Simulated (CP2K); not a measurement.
**B3LYP/6-31G(d) (spherical functions) run of GaSiH4F (SMILES [F][GaH][SiH3])**

What is the vertical ionisation energy of GaSiH4F at B3LYP/6-31G* (spherical functions)? 

The calculation is run with CP2K 2026.2.

6 further runs of the same task are left out: 2 that didn't finish, 4 set aside as unsound or not needed.

## Step 1: The system as given

The species is GaSiH4F (7 atoms), meant as a singlet with charge 0. As SMILES, `[F][GaH][SiH3]`. Geometry: relaxed at PBE0-D4/def2-TZVP.

Bond lengths: F1–Ga2 1.766 Å, Ga2–Si3 2.406 Å, Ga2–H4 1.565 Å, Si3–H5 1.487 Å, Si3–H6 1.487 Å, Si3–H7 1.487 Å. Angles: F1–Ga2–Si3 112.7°, F1–Ga2–H4 112.3°, Si3–Ga2–H4 135.0°, Ga2–Si3–H5 109.4°, Ga2–Si3–H6 111.2°, Ga2–Si3–H7 109.6°, H5–Si3–H6 108.8°, H5–Si3–H7 108.9°, H6–Si3–H7 108.9°.

## Step 2: A single-point energy at B3LYP/6-31G(d) (spherical functions)

File molecule.xyz:

```xyz
7

F      0.231600    -2.152100     1.342200
Ga     0.019100    -0.400000     1.279300
Si    -0.029700     0.450800    -0.970800
H     -0.096900     0.235400     2.704700
H     -1.196100    -0.125700    -1.691600
H     -0.144400     1.933400    -0.983000
H      1.216400     0.058100    -1.680800
```

File mol.inp:

```
&GLOBAL
   PROJECT_NAME mol
   RUN_TYPE ENERGY
   PRINT_LEVEL MEDIUM
&END GLOBAL

&FORCE_EVAL
   METHOD QUICKSTEP
   &DFT
      BASIS_SET_FILE_NAME ./6_31gs.basis
      POTENTIAL_FILE_NAME POTENTIAL
      CHARGE 0
      MULTIPLICITY 1
      # Quickstep
      &QS
         METHOD GAPW
         EPS_DEFAULT 1.0E-10
      &END QS
      # plane-wave cutoff in Ry
      &MGRID
         CUTOFF 280
         REL_CUTOFF 50
         NGRIDS 4
      &END MGRID
      &POISSON
         PERIODIC NONE
         POISSON_SOLVER MULTIPOLE
      &END POISSON
      &SCF
         SCF_GUESS ATOMIC
         EPS_SCF 1.0E-07
         MAX_SCF 150
         ADDED_MOS 3
         &DIAGONALIZATION
            ALGORITHM STANDARD
         &END DIAGONALIZATION
         &MIXING
            METHOD DIRECT_P_MIXING
            ALPHA 0.4
         &END MIXING
      &END SCF
      # functional
      &XC
         &XC_FUNCTIONAL
            &HYB_GGA_XC_B3LYP
            &END HYB_GGA_XC_B3LYP
         &END XC_FUNCTIONAL
         &HF
            FRACTION 0.2
            &SCREENING
               EPS_SCHWARZ 1.0E-10
               SCREEN_ON_INITIAL_P F
            &END SCREENING
            &INTERACTION_POTENTIAL
               POTENTIAL_TYPE COULOMB
            &END INTERACTION_POTENTIAL
            &MEMORY
               MAX_MEMORY 1050
            &END MEMORY
         &END HF
      &END XC
      # extra output
      &PRINT
         &MOMENTS
            PERIODIC F
            REFERENCE COM
            MAX_MOMENT 1
         &END MOMENTS
         &MO ON
            ENERGIES T
            OCCUPATION_NUMBERS T
            NDIGITS 6
            &EACH
               QS_SCF 0
            &END EACH
            ADD_LAST NUMERIC
         &END MO
         &LOWDIN ON
         &END LOWDIN
         &HIRSHFELD OFF
         &END HIRSHFELD
      &END PRINT
   &END DFT
   # atoms, cell and kinds
   &SUBSYS
      # vacuum box
      &CELL
         ABC [angstrom] 9.4 11.1 11.4
         PERIODIC NONE
      &END CELL
      &TOPOLOGY
         COORD_FILE_NAME molecule.xyz
         COORD_FILE_FORMAT XYZ
         &CENTER_COORDINATES
         &END CENTER_COORDINATES
      &END TOPOLOGY
      &KIND F
         BASIS_SET 6-31Gs
         POTENTIAL ALL
         LEBEDEV_GRID 194
         RADIAL_GRID 100
      &END KIND
      &KIND Ga
         BASIS_SET 6-31Gs
         POTENTIAL ALL
         LEBEDEV_GRID 194
         RADIAL_GRID 100
      &END KIND
      &KIND Si
         BASIS_SET 6-31Gs
         POTENTIAL ALL
         LEBEDEV_GRID 194
         RADIAL_GRID 100
      &END KIND
      &KIND H
         BASIS_SET 6-31Gs
         POTENTIAL ALL
         LEBEDEV_GRID 194
         RADIAL_GRID 100
      &END KIND
   &END SUBSYS
&END FORCE_EVAL
```

Run with:

```bash
$ OMP_NUM_THREADS=1 cp2k.psmp -i mol.inp -o mol.out
```

Log, shortened:

```text
CP2K| version string:                                       CP2K version 2026.2
[...]
 GLOBAL| Method name                                                        CP2K
[...]
 GLOBAL| Run type                                                         ENERGY
[...]
 DFT| Spin restricted Kohn-Sham (RKS) calculation                            RKS
 DFT| Multiplicity                                                             1
[...]
 DFT| Charge                                                                   0
[...]
 FUNCTIONAL| HYB_GGA_XC_B3LYP:
[...]
 QS| Method:                                                                GAPW
[...]
 QS| Density cutoff [a.u.]:                                                140.0
[...]
 QS| Relative density cutoff [a.u.]:                                        25.0
[...]
                             - Atoms:                                          7
[...]
                             - Spherical basis functions:                     72
[...]
 Number of electrons:                                                         58
[...]
     1 P_Mix/Diag. 0.40E+00   29.7     0.81398531     -2316.4346775938 -2.32E+03
[...]
    15 DIIS/Diag.  0.19E-07    9.1     5.6069E-09     -2316.3921137679 -3.64E-12
  *** SCF run converged in    15 steps ***
[...]
  Overlap energy of the core charge distribution:               0.00000037399191
  Self energy of the core charge distribution:               -789.11690683581332
  Core Hamiltonian energy:                                  -1651.43920982279656
  Hartree energy:                                             168.23482190067176
  Exchange-correlation energy:                                -18.68118663626062
  Hartree-Fock Exchange energy:                               -21.05056320168104
[...]
                     Mulliken Population Analysis
 #  Atom  Element  Kind  Atomic population                           Net charge
       1     F        1          9.424125                             -0.424125
       2     Ga       2         30.742494                              0.257506
       3     Si       3         13.731333                              0.268667
       4     H        4          0.949650                              0.050350
       5     H        4          1.047939                             -0.047939
       6     H        4          1.057263                             -0.057263
       7     H        4          1.047196                             -0.047196
 # Total charge                             58.000000                  0.000000
[...]
  Dipole moment [Debye]
    X= -0.2410171E+00 Y=  0.2102398E+01 Z= -0.4737441E+00  Total=      2.1685474
 ENERGY| Total FORCE_EVAL ( QS ) energy [hartree]          -2316.392113767909450
[...]
```

Wall time 2.9 min (1 thread of Intel Xeon at 2.50GHz (Skylake/Cascade Lake), shared host); peak memory 0.74 GiB.

## Step 3: The doublet cation at the same level

File mol.inp:

```
&GLOBAL
 PROJECT mol
 RUN_TYPE ENERGY
 PRINT_LEVEL MEDIUM
&END

&FORCE_EVAL
 METHOD QS
 &DFT
  BASIS_SET_FILE_NAME ./6_31gs.basis
  POTENTIAL_FILE_NAME POTENTIAL
  CHARGE 1
  MULTIPLICITY 2
  UNRESTRICTED_KOHN_SHAM T
  &QS
   METHOD GAPW
   EPS_DEFAULT 1.0E-10
  &END
  &MGRID
   CUTOFF 280
   REL_CUTOFF 50
   NGRIDS 4
  &END
  &POISSON
   PERIODIC NONE
   POISSON_SOLVER MULTIPOLE
  &END
  &SCF
   SCF_GUESS ATOMIC
   EPS_SCF 1.0E-06
   MAX_SCF 60
   ADDED_MOS 3
   &DIAGONALIZATION
    ALGORITHM STANDARD
   &END
   &MIXING
    METHOD DIRECT_P_MIXING
    ALPHA 0.4
   &END
  &END
  &XC
   &XC_FUNCTIONAL
    &HYB_GGA_XC_B3LYP
    &END
   &END
   &HF
    FRACTION 0.2
    &SCREENING
     EPS_SCHWARZ 1.0E-10
     SCREEN_ON_INITIAL_P F
    &END
    &INTERACTION_POTENTIAL
     POTENTIAL_TYPE COULOMB
    &END
    &MEMORY
     MAX_MEMORY 1050
    &END
   &END
  &END
  &PRINT
   &MOMENTS
    PERIODIC F
    REFERENCE COM
    MAX_MOMENT 1
   &END
   &MO ON
    ENERGIES T
    OCCUPATION_NUMBERS T
    NDIGITS 6
    &EACH
     QS_SCF 0
    &END
    ADD_LAST NUMERIC
   &END
   &LOWDIN ON
   &END
   &HIRSHFELD OFF
   &END
   &MO_MOLDEN ON
    NDIGITS 8
   &END
  &END
 &END
 &SUBSYS
  &CELL
   ABC [angstrom] 9.4 11.1 11.4
   PERIODIC NONE
  &END
  &COORD
   F      0.231600    -2.152100     1.342200
   Ga     0.019100    -0.400000     1.279300
   Si    -0.029700     0.450800    -0.970800
   H     -0.096900     0.235400     2.704700
   H     -1.196100    -0.125700    -1.691600
   H     -0.144400     1.933400    -0.983000
   H      1.216400     0.058100    -1.680800
  &END
  &TOPOLOGY
   &CENTER_COORDINATES
   &END
  &END
  &KIND F
   BASIS_SET 6-31Gs
   POTENTIAL ALL
   LEBEDEV_GRID 194
   RADIAL_GRID 100
  &END
  &KIND Ga
   BASIS_SET 6-31Gs
   POTENTIAL ALL
   LEBEDEV_GRID 194
   RADIAL_GRID 100
  &END
  &KIND Si
   BASIS_SET 6-31Gs
   POTENTIAL ALL
   LEBEDEV_GRID 194
   RADIAL_GRID 100
  &END
  &KIND H
   BASIS_SET 6-31Gs
   POTENTIAL ALL
   LEBEDEV_GRID 194
   RADIAL_GRID 100
  &END
 &END
&END
```

Run with:

```bash
$ OMP_NUM_THREADS=1 cp2k.psmp mol.inp > mol.out
```

Log, shortened:

```text
CP2K| version string:                                       CP2K version 2026.2
[...]
 GLOBAL| Method name                                                        CP2K
[...]
 GLOBAL| Run type                                                         ENERGY
[...]
 DFT| Spin unrestricted (spin-polarized) Kohn-Sham calculation               UKS
 DFT| Multiplicity                                                             2
[...]
 DFT| Charge                                                                   1
[...]
 FUNCTIONAL| HYB_GGA_XC_B3LYP:
[...]
 QS| Method:                                                                GAPW
[...]
 QS| Density cutoff [a.u.]:                                                140.0
[...]
 QS| Relative density cutoff [a.u.]:                                        25.0
[...]
                             - Atoms:                                          7
[...]
                             - Spherical basis functions:                     72
[...]
 Number of electrons:                                                         29
[...]
     1 P_Mix/Diag. 0.40E+00   39.6     0.30639882     -2292.8143836080 -2.29E+03
[...]
    19 DIIS/Diag.  0.80E-06   17.3     0.00000049     -2316.0215738417  1.74E-10
  *** SCF run converged in    19 steps ***
[...]
  Overlap energy of the core charge distribution:               0.00000037399191
  Self energy of the core charge distribution:               -789.11690683581332
  Core Hamiltonian energy:                                  -1651.77398442375352
  Hartree energy:                                             168.65771607849300
  Exchange-correlation energy:                                -18.42604561533345
  Hartree-Fock Exchange energy:                               -20.98247107931557
[...]
  Ideal and single determinant S**2 :                    0.750000       0.758336
[...]
  Dipole moment [Debye]
    X= -0.4402345E+00 Y=  0.3946895E+01 Z= -0.1747123E+01  Total=      4.3386895
 ENERGY| Total FORCE_EVAL ( QS ) energy [hartree]          -2316.021573841656846
[...]
```

Wall time 6 min (1 thread of Intel Xeon at 2.50GHz (Skylake/Cascade Lake), shared host); peak memory 0.89 GiB.

## Step 4: What came out

Level: B3LYP/6-31G* (spherical functions).

| quantity | value |
| --- | --- |
| singlet GaSiH4F: total energy | -2316.39211 Eh |
| singlet GaSiH4F: dipole moment | 2.17 D |
| singlet GaSiH4F: HOMO energy | -7.69 eV |
| singlet GaSiH4F: LUMO energy | -2.02 eV |
| singlet GaSiH4F: HOMO–LUMO gap | 5.67 eV |
| doublet cation: total energy | -2316.02157 Eh |
| doublet cation: HOMO energy (highest over α and β) | -14.94 eV |
| doublet cation: LUMO energy (lowest over α and β) | -12.47 eV |
| doublet cation: ⟨S²⟩ | 0.758 |
| vertical ionisation energy (to the doublet cation) | 10.083 eV |

In words: The vertical ionisation energy comes to 10.08 eV (973 kJ/mol). −ε(HOMO) before ionisation, 7.69 eV, is 2.40 eV below this ionisation energy.
